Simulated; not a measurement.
**CH4OSi2: geometry optimisation**

The task: find the minimum of CH4OSi2 nearest to the start.

The runs use an electronic-structure code; RKS B3LYP-D4/def2-TZVP.

**1. Where the work starts**

SMILES `C=[Si]=[SiH]O`, 8 atoms, charge 0, spin multiplicity 1.

Atoms are counted from 1 here; the program's logs count them from 0.

Bond lengths: C1–Si2 1.759 Å, C1–H5 1.105 Å, C1–H6 1.103 Å, Si2–Si3 2.307 Å, Si3–O4 1.684 Å, Si3–H7 1.512 Å, O4–H8 0.977 Å. Angles: Si2–C1–H5 119.5°, Si2–C1–H6 125.9°, H5–C1–H6 113.9°, C1–Si2–Si3 111.4°, Si2–Si3–O4 121.6°, Si2–Si3–H7 119.2°, O4–Si3–H7 101.5°, Si3–O4–H8 112.7°.

Coordinates:

```csv
atom,x (Å),y (Å),z (Å)
C1,-0.7795,1.7706,-0.3770
Si2,-0.2797,0.8831,1.0573
Si3,1.0061,-0.9515,0.5061
O4,0.3321,-2.3204,-0.2062
H5,-1.5559,2.5526,-0.2902
H6,-0.2872,1.7368,-1.3632
H7,1.9011,-1.5692,1.5570
H8,-0.3370,-2.1020,-0.8839
```

**2. Relaxation**

Contents of input.yaml:

```yaml
crystal:
  periodic: [false, false, false]
  atoms:
    - { symbol: C, position_ang: [-0.779514, 1.770572, -0.376966] }
    - { symbol: Si, position_ang: [-0.279742, 0.883052, 1.057316] }
    - { symbol: Si, position_ang: [1.006142, -0.951463, 0.506097] }
    - { symbol: O, position_ang: [0.332053, -2.320446, -0.206163] }
    - { symbol: H, position_ang: [-1.555944, 2.552649, -0.290244] }
    - { symbol: H, position_ang: [-0.287164, 1.73683, -1.363156] }
    - { symbol: H, position_ang: [1.901134, -1.569158, 1.556978] }
    - { symbol: H, position_ang: [-0.336965, -2.102026, -0.883862] }
basis:
  gaussian: { orbitals: def2-TZVP }
hamiltonian:
  xc: { name: B3LYP }
  dispersion: d4
output:
  forces: true
relax:
  f_tol: 0.003
  max_steps: 120
```

The run is started by

```sh
> dft run input.yaml --threads 1 --pin off --max-ram 2560MiB --backend cpu --events-out ev --progress --plain --runs-dir out
```

The log of the run:

```text
Warning: RAYON_NUM_THREADS=1 ignored (pool sized by the plan → 1); use --threads N
The last accepted step is kept in <dir> (removed where the run ends without a failure and the disk answers)
Engine: dft, x86_64-unknown-linux-gnu
Functional definition: B3LYP
  parameter a0 = 0.2
  parameter ax = 0.72
  parameter ac = 0.81
  exchange = (1 - a0 - ax)*slater_x + ax*b88_x + a0*exact_x
  correlation = (1 - ac)*vwn_rpa_c + ac*lyp_c
1029 factors; their error is unknown
mean field evaluation 1: about -18889.3030 eV, gradient 8.5e1 eV
mean field evaluation 2: about -18822.6575 eV, gradient 1.6e2 eV
mean field evaluation 4: about -18902.4765 eV, gradient 2.8e1 eV
mean field evaluation 8: about -18905.5194 eV, gradient 4.2e-1 eV
mean field evaluation 16: about -18905.5671 eV, gradient 4.6e-4 eV
mean field -18905.56714430 eV, -694.7667778992 hartree, gradient 4.3e-5 eV, S^2 0.000000; 0 other end points of the search recorded, 0 dependent functions left out
the calculation of the forces begins
reference -18905.56740105 eV, -694.7667873349 hartree; 23, 23 occupied and 137, 137 virtual orbitals, 1029 factors
relax step   1: F+E_penalty+E_count = -18905.87887565 eV  Δ(F+E_penalty+E_count) = +0.000e0 eV  max|allowed force component| = 9.636e-1 eV/Å  Δτ_max = 0.0000 Å  (31 SCF iters, accepted)
these checks for a lower state are left out or cut short: starts, cluster_reference, orbital_swaps, neighbouring_geometries, increment
1029 factors; their error is unknown
mean field -18905.59907863 eV, -694.7679514645 hartree, gradient 2.0e-5 eV, S^2 0.000000; 0 other end points of the search recorded, 0 dependent functions left out
the calculation of the forces begins
reference -18905.59933530 eV, -694.7679608969 hartree; 23, 23 occupied and 137, 137 virtual orbitals, 1029 factors
relax step   2: F+E_penalty+E_count = -18905.91267472 eV  Δ(F+E_penalty+E_count) = -3.380e-2 eV  max|allowed force component| = 6.225e-1 eV/Å  Δτ_max = 0.0691 Å  (35 SCF iters, accepted)
these checks for a lower state are left out or cut short: starts, cluster_reference, orbital_swaps, neighbouring_geometries, increment
1029 factors; their error is unknown
mean field evaluation 32: about -18905.5656 eV, gradient 1.6e-5 eV
mean field -18905.56563361 eV, -694.7667223826 hartree, gradient 1.6e-5 eV, S^2 0.000000; 0 other end points of the search recorded, 0 dependent functions left out
the calculation of the forces begins
reference -18905.56588824 eV, -694.7667317399 hartree; 23, 23 occupied and 137, 137 virtual orbitals, 1029 factors
relax step   3: F+E_penalty+E_count = -18905.88118759 eV  Δ(F+E_penalty+E_count) = +3.149e-2 eV  max|allowed force component| = 7.165e-1 eV/Å  Δτ_max = 0.1216 Å  (34 SCF iters, rejected (line search))
these checks for a lower state are left out or cut short: starts, cluster_reference, orbital_swaps, neighbouring_geometries, increment
1029 factors; their error is unknown
mean field -18905.59443602 eV, -694.7677808517 hartree, gradient 2.2e-5 eV, S^2 0.000000; 0 other end points of the search recorded, 0 dependent functions left out
the calculation of the forces begins
reference -18905.59469274 eV, -694.7677902860 hartree; 23, 23 occupied and 137, 137 virtual orbitals, 1029 factors
relax step   4: F+E_penalty+E_count = -18905.90728363 eV  Δ(F+E_penalty+E_count) = +5.391e-3 eV  max|allowed force component| = 4.372e-1 eV/Å  Δτ_max = 0.0608 Å  (34 SCF iters, rejected (line search))
these checks for a lower state are left out or cut short: starts, cluster_reference, orbital_swaps, neighbouring_geometries, increment
1029 factors; their error is unknown
mean field -18905.60972792 eV, -694.7683428187 hartree, gradient 1.1e-5 eV, S^2 0.000000; 0 other end points of the search recorded, 0 dependent functions left out
the calculation of the forces begins
reference -18905.60998443 eV, -694.7683522450 hartree; 23, 23 occupied and 137, 137 virtual orbitals, 1029 factors
relax step   5: F+E_penalty+E_count = -18905.92358904 eV  Δ(F+E_penalty+E_count) = -1.091e-2 eV  max|allowed force component| = 1.421e-1 eV/Å  Δτ_max = 0.0234 Å  (36 SCF iters, accepted)
these checks for a lower state are left out or cut short: starts, cluster_reference, orbital_swaps, neighbouring_geometries, increment
1029 factors; their error is unknown
mean field -18905.61151078 eV, -694.7684083373 hartree, gradient 9.2e-6 eV, S^2 0.000000; 0 other end points of the search recorded, 0 dependent functions left out
the calculation of the forces begins
reference -18905.61176729 eV, -694.7684177641 hartree; 23, 23 occupied and 137, 137 virtual orbitals, 1029 factors
relax step   6: F+E_penalty+E_count = -18905.92608696 eV  Δ(F+E_penalty+E_count) = -2.498e-3 eV  max|allowed force component| = 5.071e-2 eV/Å  Δτ_max = 0.0295 Å  (36 SCF iters, accepted)
these checks for a lower state are left out or cut short: starts, cluster_reference, orbital_swaps, neighbouring_geometries, increment
1029 factors; their error is unknown
mean field -18905.61246365 eV, -694.7684433549 hartree, gradient 2.7e-5 eV, S^2 0.000000; 0 other end points of the search recorded, 0 dependent functions left out
the calculation of the forces begins
reference -18905.61272001 eV, -694.7684527759 hartree; 23, 23 occupied and 137, 137 virtual orbitals, 1029 factors
relax step   7: F+E_penalty+E_count = -18905.92648168 eV  Δ(F+E_penalty+E_count) = -3.947e-4 eV  max|allowed force component| = 2.975e-2 eV/Å  Δτ_max = 0.0149 Å  (35 SCF iters, accepted)
these checks for a lower state are left out or cut short: starts, cluster_reference, orbital_swaps, neighbouring_geometries, increment
1029 factors; their error is unknown
mean field evaluation 64: about -18905.6124 eV, gradient 2.8e-1 eV
mean field -18905.61253605 eV, -694.7684460155 hartree, gradient 8.6e-6 eV, S^2 0.000000; 0 other end points of the search recorded, 0 dependent functions left out
the calculation of the forces begins
reference -18905.61279238 eV, -694.7684554355 hartree; 23, 23 occupied and 137, 137 virtual orbitals, 1029 factors
relax step   8: F+E_penalty+E_count = -18905.92664542 eV  Δ(F+E_penalty+E_count) = -1.637e-4 eV  max|allowed force component| = 1.538e-2 eV/Å  Δτ_max = 0.0046 Å  (37 SCF iters, accepted)
these checks for a lower state are left out or cut short: starts, cluster_reference, orbital_swaps, neighbouring_geometries, increment
1029 factors; their error is unknown
mean field -18905.61259370 eV, -694.7684481340 hartree, gradient 2.7e-5 eV, S^2 0.000000; 0 other end points of the search recorded, 0 dependent functions left out
the calculation of the forces begins
reference -18905.61284998 eV, -694.7684575519 hartree; 23, 23 occupied and 137, 137 virtual orbitals, 1029 factors
relax step   9: F+E_penalty+E_count = -18905.92661982 eV  Δ(F+E_penalty+E_count) = +2.559e-5 eV  max|allowed force component| = 1.564e-2 eV/Å  Δτ_max = 0.0076 Å  (37 SCF iters, rejected (line search))
these checks for a lower state are left out or cut short: starts, cluster_reference, orbital_swaps, neighbouring_geometries, increment
1029 factors; their error is unknown
mean field -18905.61271181 eV, -694.7684524743 hartree, gradient 8.6e-6 eV, S^2 0.000000; 0 other end points of the search recorded, 0 dependent functions left out
the calculation of the forces begins
reference -18905.61296809 eV, -694.7684618927 hartree; 23, 23 occupied and 137, 137 virtual orbitals, 1029 factors
relax step  10: F+E_penalty+E_count = -18905.92667910 eV  Δ(F+E_penalty+E_count) = -3.369e-5 eV  max|allowed force component| = 3.806e-3 eV/Å  Δτ_max = 0.0038 Å  (38 SCF iters, accepted)
these checks for a lower state are left out or cut short: starts, cluster_reference, orbital_swaps, neighbouring_geometries, increment
1029 factors; their error is unknown
mean field -18905.61276888 eV, -694.7684545718 hartree, gradient 8.6e-6 eV, S^2 0.000000; 0 other end points of the search recorded, 0 dependent functions left out
the calculation of the forces begins
reference -18905.61302517 eV, -694.7684639903 hartree; 23, 23 occupied and 137, 137 virtual orbitals, 1029 factors
relax step  11: F+E_penalty+E_count = -18905.92668416 eV  Δ(F+E_penalty+E_count) = -5.055e-6 eV  max|allowed force component| = 5.379e-3 eV/Å  Δτ_max = 0.0018 Å  (37 SCF iters, accepted)
these checks for a lower state are left out or cut short: starts, cluster_reference, orbital_swaps, neighbouring_geometries, increment
1029 factors; their error is unknown
mean field evaluation 96: about -18905.6129 eV, gradient 8.6e-6 eV
mean field -18905.61288216 eV, -694.7684587347 hartree, gradient 8.6e-6 eV, S^2 0.000000; 0 other end points of the search recorded, 0 dependent functions left out
the calculation of the forces begins
reference -18905.61313843 eV, -694.7684681526 hartree; 23, 23 occupied and 137, 137 virtual orbitals, 1029 factors
relax step  12: F+E_penalty+E_count = -18905.92669004 eV  Δ(F+E_penalty+E_count) = -5.885e-6 eV  max|allowed force component| = 7.132e-3 eV/Å  Δτ_max = 0.0036 Å  (38 SCF iters, accepted)
these checks for a lower state are left out or cut short: starts, cluster_reference, orbital_swaps, neighbouring_geometries, increment
1029 factors; their error is unknown
mean field -18905.61299305 eV, -694.7684628099 hartree, gradient 8.6e-6 eV, S^2 0.000000; 0 other end points of the search recorded, 0 dependent functions left out
the calculation of the forces begins
reference -18905.61324930 eV, -694.7684722268 hartree; 23, 23 occupied and 137, 137 virtual orbitals, 1029 factors
relax step  13: F+E_penalty+E_count = -18905.92669422 eV  Δ(F+E_penalty+E_count) = -4.173e-6 eV  max|allowed force component| = 8.466e-3 eV/Å  Δτ_max = 0.0041 Å  (38 SCF iters, accepted)
these checks for a lower state are left out or cut short: starts, cluster_reference, orbital_swaps, neighbouring_geometries, increment
1029 factors; their error is unknown
mean field -18905.61298831 eV, -694.7684626355 hartree, gradient 9.5e-6 eV, S^2 0.000000; 0 other end points of the search recorded, 0 dependent functions left out
the calculation of the forces begins
reference -18905.61324455 eV, -694.7684720523 hartree; 23, 23 occupied and 137, 137 virtual orbitals, 1029 factors
relax step  14: F+E_penalty+E_count = -18905.92670269 eV  Δ(F+E_penalty+E_count) = -8.469e-6 eV  max|allowed force component| = 7.300e-3 eV/Å  Δτ_max = 0.0008 Å  (26 SCF iters, accepted)
these checks for a lower state are left out or cut short: starts, cluster_reference, orbital_swaps, neighbouring_geometries, increment
1029 factors; their error is unknown
mean field -18905.61304227 eV, -694.7684646188 hartree, gradient 8.6e-6 eV, S^2 0.000000; 0 other end points of the search recorded, 0 dependent functions left out
the calculation of the forces begins
reference -18905.61329852 eV, -694.7684740355 hartree; 23, 23 occupied and 137, 137 virtual orbitals, 1029 factors
relax step  15: F+E_penalty+E_count = -18905.92671276 eV  Δ(F+E_penalty+E_count) = -1.008e-5 eV  max|allowed force component| = 4.012e-3 eV/Å  Δτ_max = 0.0028 Å  (38 SCF iters, accepted)
these checks for a lower state are left out or cut short: starts, cluster_reference, orbital_swaps, neighbouring_geometries, increment
1029 factors; their error is unknown
mean field -18905.61313350 eV, -694.7684679711 hartree, gradient 8.6e-6 eV, S^2 0.000000; 0 other end points of the search recorded, 0 dependent functions left out
the calculation of the forces begins
reference -18905.61338975 eV, -694.7684773883 hartree; 23, 23 occupied and 137, 137 virtual orbitals, 1029 factors
relax step  16: F+E_penalty+E_count = -18905.92671973 eV  Δ(F+E_penalty+E_count) = -6.966e-6 eV  max|allowed force component| = 5.894e-3 eV/Å  Δτ_max = 0.0042 Å  (39 SCF iters, accepted)
these checks for a lower state are left out or cut short: starts, cluster_reference, orbital_swaps, neighbouring_geometries, increment
1029 factors; their error is unknown
mean field evaluation 128: about -18905.6133 eV, gradient 3.3e-3 eV
mean field -18905.61329394 eV, -694.7684738673 hartree, gradient 8.6e-6 eV, S^2 0.000000; 0 other end points of the search recorded, 0 dependent functions left out
the calculation of the forces begins
reference -18905.61355024 eV, -694.7684832861 hartree; 23, 23 occupied and 137, 137 virtual orbitals, 1029 factors
relax step  17: F+E_penalty+E_count = -18905.92672908 eV  Δ(F+E_penalty+E_count) = -9.349e-6 eV  max|allowed force component| = 7.691e-3 eV/Å  Δτ_max = 0.0073 Å  (37 SCF iters, accepted)
these checks for a lower state are left out or cut short: starts, cluster_reference, orbital_swaps, neighbouring_geometries, increment
1029 factors; their error is unknown
mean field -18905.59636591 eV, -694.7678517736 hartree, gradient 1.1e-5 eV, S^2 0.000000; 0 other end points of the search recorded, 0 dependent functions left out
the calculation of the forces begins
reference -18905.59662261 eV, -694.7678612071 hartree; 23, 23 occupied and 137, 137 virtual orbitals, 1029 factors
relax step  18: F+E_penalty+E_count = -18905.90735661 eV  Δ(F+E_penalty+E_count) = +1.937e-2 eV  max|allowed force component| = 6.779e-1 eV/Å  Δτ_max = 0.0426 Å  (35 SCF iters, rejected (line search))
these checks for a lower state are left out or cut short: starts, cluster_reference, orbital_swaps, neighbouring_geometries, increment
1029 factors; their error is unknown
mean field -18905.61331617 eV, -694.7684746841 hartree, gradient 8.6e-6 eV, S^2 0.000000; 0 other end points of the search recorded, 0 dependent functions left out
the calculation of the forces begins
reference -18905.61357246 eV, -694.7684841028 hartree; 23, 23 occupied and 137, 137 virtual orbitals, 1029 factors
relax step  19: F+E_penalty+E_count = -18905.92672082 eV  Δ(F+E_penalty+E_count) = +8.257e-6 eV  max|allowed force component| = 1.320e-2 eV/Å  Δτ_max = 0.0022 Å  (37 SCF iters, rejected (line search))
these checks for a lower state are left out or cut short: starts, cluster_reference, orbital_swaps, neighbouring_geometries, increment
1029 factors; their error is unknown
mean field -18905.61333911 eV, -694.7684755273 hartree, gradient 8.6e-6 eV, S^2 0.000000; 0 other end points of the search recorded, 0 dependent functions left out
the calculation of the forces begins
reference -18905.61359544 eV, -694.7684849474 hartree; 23, 23 occupied and 137, 137 virtual orbitals, 1029 factors
relax step  20: F+E_penalty+E_count = -18905.92673676 eV  Δ(F+E_penalty+E_count) = -7.682e-6 eV  max|allowed force component| = 3.387e-3 eV/Å  Δτ_max = 0.0010 Å  (37 SCF iters, accepted)
these checks for a lower state are left out or cut short: starts, cluster_reference, orbital_swaps, neighbouring_geometries, increment
1029 factors; their error is unknown
mean field -18905.61341286 eV, -694.7684782376 hartree, gradient 8.6e-6 eV, S^2 0.000000; 0 other end points of the search recorded, 0 dependent functions left out
the calculation of the forces begins
reference -18905.61366925 eV, -694.7684876599 hartree; 23, 23 occupied and 137, 137 virtual orbitals, 1029 factors
relax step  21: F+E_penalty+E_count = -18905.92674545 eV  Δ(F+E_penalty+E_count) = -8.695e-6 eV  max|allowed force component| = 4.038e-3 eV/Å  Δτ_max = 0.0042 Å  (38 SCF iters, accepted)
these checks for a lower state are left out or cut short: starts, cluster_reference, orbital_swaps, neighbouring_geometries, increment
1029 factors; their error is unknown
mean field evaluation 160: about -18905.5672 eV, gradient 4.3e-3 eV
mean field -18905.61384066 eV, -694.7684939590 hartree, gradient 8.5e-6 eV, S^2 0.000000; 0 other end points of the search recorded, 0 dependent functions left out
the calculation of the forces begins
reference -18905.61409722 eV, -694.7685033873 hartree; 23, 23 occupied and 137, 137 virtual orbitals, 1029 factors
relax step  22: F+E_penalty+E_count = -18905.92675958 eV  Δ(F+E_penalty+E_count) = -1.413e-5 eV  max|allowed force component| = 6.793e-3 eV/Å  Δτ_max = 0.0205 Å  (35 SCF iters, accepted)
these checks for a lower state are left out or cut short: starts, cluster_reference, orbital_swaps, neighbouring_geometries, increment
1029 factors; their error is unknown
mean field -18905.61387616 eV, -694.7684952637 hartree, gradient 8.5e-6 eV, S^2 0.000000; 0 other end points of the search recorded, 0 dependent functions left out
the calculation of the forces begins
reference -18905.61413276 eV, -694.7685046935 hartree; 23, 23 occupied and 137, 137 virtual orbitals, 1029 factors
relax step  23: F+E_penalty+E_count = -18905.92676071 eV  Δ(F+E_penalty+E_count) = -1.128e-6 eV  max|allowed force component| = 4.821e-3 eV/Å  Δτ_max = 0.0035 Å  (38 SCF iters, accepted)
these checks for a lower state are left out or cut short: starts, cluster_reference, orbital_swaps, neighbouring_geometries, increment
1029 factors; their error is unknown
mean field -18905.61383521 eV, -694.7684937587 hartree, gradient 8.5e-6 eV, S^2 0.000000; 0 other end points of the search recorded, 0 dependent functions left out
the calculation of the forces begins
reference -18905.61409179 eV, -694.7685031879 hartree; 23, 23 occupied and 137, 137 virtual orbitals, 1029 factors
relax step  24: F+E_penalty+E_count = -18905.92676302 eV  Δ(F+E_penalty+E_count) = -2.308e-6 eV  max|allowed force component| = 3.764e-3 eV/Å  Δτ_max = 0.0025 Å  (37 SCF iters, accepted)
these checks for a lower state are left out or cut short: starts, cluster_reference, orbital_swaps, neighbouring_geometries, increment
1029 factors; their error is unknown
mean field -18905.61385308 eV, -694.7684944153 hartree, gradient 1.7e-5 eV, S^2 0.000000; 0 other end points of the search recorded, 0 dependent functions left out
the calculation of the forces begins
reference -18905.61410967 eV, -694.7685038449 hartree; 23, 23 occupied and 137, 137 virtual orbitals, 1029 factors
relax step  25: F+E_penalty+E_count = -18905.92676374 eV  Δ(F+E_penalty+E_count) = -7.283e-7 eV  max|allowed force component| = 2.776e-3 eV/Å  Δτ_max = 0.0010 Å  (24 SCF iters, accepted)
1029 factors; their error is unknown
mean field evaluation 192: about -18905.4114 eV, gradient 7.9e0 eV
mean field -18905.61385308 eV, -694.7684944153 hartree, gradient 1.6e-5 eV, S^2 0.000000; 1 other end points of the search recorded, 0 dependent functions left out
the calculation of the forces begins
reference -18905.61410967 eV, -694.7685038449 hartree; 23, 23 occupied and 137, 137 virtual orbitals, 1029 factors
Total energy: -18905.92702034 eV, -694.7800030998 hartree
Atom 0 at    -0.768997     1.779717    -0.365972 Å, force     0.000836     0.000548    -0.002776 eV/Å
Atom 1 at    -0.328611     0.875441     1.050853 Å, force     0.000370    -0.000672     0.000618 eV/Å
Atom 2 at     0.986178    -0.948695     0.491282 Å, force    -0.001142    -0.001124    -0.000423 eV/Å
Atom 3 at     0.348511    -2.300661    -0.200287 Å, force     0.000393     0.001555     0.000513 eV/Å
Atom 4 at    -1.520248     2.560998    -0.295934 Å, force    -0.000544     0.000111     0.000781 eV/Å
Atom 5 at    -0.276857     1.735239    -1.329139 Å, force    -0.000285    -0.000299     0.001262 eV/Å
Atom 6 at     1.895876    -1.542193     1.513434 Å, force    -0.000572    -0.000106    -0.000827 eV/Å
Atom 7 at    -0.335853    -2.159837    -0.864237 Å, force     0.000943    -0.000014     0.000853 eV/Å
Dipole moment:     0.052558    -0.169302    -0.264520 e Å
```

Run time: 7.1 min. Hardware: 1 thread of AMD EPYC (Zen 3), shared host; peak memory 0.31 GiB.

The steps of the relaxation: (the energy doesn't fall at every step)

```csv
step,energy from step 1 (eV),largest force component (eV/Å)
1,0.0000,0.9636
2,-0.0338,0.6225
3,-0.0023,0.7165
4,-0.0284,0.4372
5,-0.0447,0.1421
6,-0.0472,0.0507
7,-0.0476,0.0298
8,-0.0478,0.0154
9,-0.0477,0.0156
10,-0.0478,0.0038
11,-0.0478,0.0054
12,-0.0478,0.0071
13,-0.0478,0.0085
14,-0.0478,0.0073
15,-0.0478,0.0040
16,-0.0478,0.0059
17,-0.0479,0.0077
18,-0.0285,0.6779
19,-0.0478,0.0132
20,-0.0479,0.0034
21,-0.0479,0.0040
22,-0.0479,0.0068
23,-0.0479,0.0048
24,-0.0479,0.0038
25,-0.0479,0.0028
```

Distances of close pairs at the start and the end, largest changes first:

```csv
bond,before (Å),after (Å),change (Å)
Si3–O4,1.684,1.647,-0.037
C1–Si2,1.759,1.738,-0.022
Si3–H7,1.512,1.492,-0.021
C1–H6,1.103,1.083,-0.020
C1–H5,1.105,1.086,-0.019
O4–H8,0.977,0.964,-0.013
Si2–Si3,2.307,2.317,+0.010
```

**3. Outcome**

| quantity | value |
| --- | --- |
| energy gained | 0.0479 eV |
| root mean square move | 0.041 Å |
| dipole moment | 1.53 D |

In words: Bond lengths: C1–Si2 1.738 Å, C1–H5 1.086 Å, C1–H6 1.083 Å, Si2–Si3 2.317 Å, Si3–O4 1.647 Å, Si3–H7 1.492 Å, O4–H8 0.964 Å. Angles: Si2–C1–H5 119.8°, Si2–C1–H6 126.1°, H5–C1–H6 113.7°, C1–Si2–Si3 110.9°, Si2–Si3–O4 121.9°, Si2–Si3–H7 119.6°, O4–Si3–H7 101.4°, Si3–O4–H8 116.4°. No frequencies were computed here.
